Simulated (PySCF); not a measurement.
# C4H9AlO2 (AlMe2(OAc)): the cost of one run

Computed with PySCF 2.14.0, with density-fitted response routines of our own, on a single molecule in the gas phase. Atoms count from 0, in the outputs and in this text.

## 1. The molecule as given

16 atoms, charge 0, multiplicity 1; geometry from: GFN2-xTB. The atoms were then displaced at random by about 0.03 Å, so the start is not that level's minimum.

Bonds of the start (Å): Al0–C1 2.00, Al0–C5 1.94, Al0–O9 2.01, Al0–O12 2.00, C1–H2 1.14, C1–H3 1.16, C1–H4 1.09, C5–H6 1.09, C5–H7 1.13, C5–H8 1.11, O9–C10 1.27, C10–C11 1.46, C10–O12 1.19, C11–H13 1.09, C11–H14 1.10, C11–H15 1.05.

## 2. Geometry optimisation at PBE0-D3(BJ)/def2-SVP

Job settings and geometry (Å):

```
{"job": {"xc": "PBE0", "basis": "def2-SVP", "d3": "d3bj", "grid": 1, "maxiter": 40, "shake": 0.03, "kind": "geom"}, "charge": 0, "multiplicity": 1}
Al     0.832390    -0.083560     0.544340
C      0.218500    -0.039860     2.442680
H     -0.910300     0.001890     2.573990
H      0.754000     0.826670     2.988810
H      0.582970    -0.945770     2.927390
C      2.416590     0.023240    -0.578240
H      2.273080    -0.127490    -1.643210
H      3.165190    -0.768250    -0.288460
H      2.973500     0.963460    -0.403570
O     -0.533220     1.082050    -0.368170
C     -1.076010    -0.002960    -0.741210
C     -2.266490     0.017880    -1.593290
O     -0.620020    -1.054290    -0.434590
H     -2.354300     0.916810    -2.209960
H     -3.162540    -0.002090    -0.951390
H     -2.327690    -0.841660    -2.198710
```

On the command line:

```sh
$ OMP_NUM_THREADS=1 python probes_run.py task.json out
```

This one command runs all jobs of the session in turn.

**Question.** How long does this first job take on 1 thread of Intel Xeon Platinum 8488C, shared host, and how much memory does it need?

About 79 s, with a peak of 0.57 GiB.
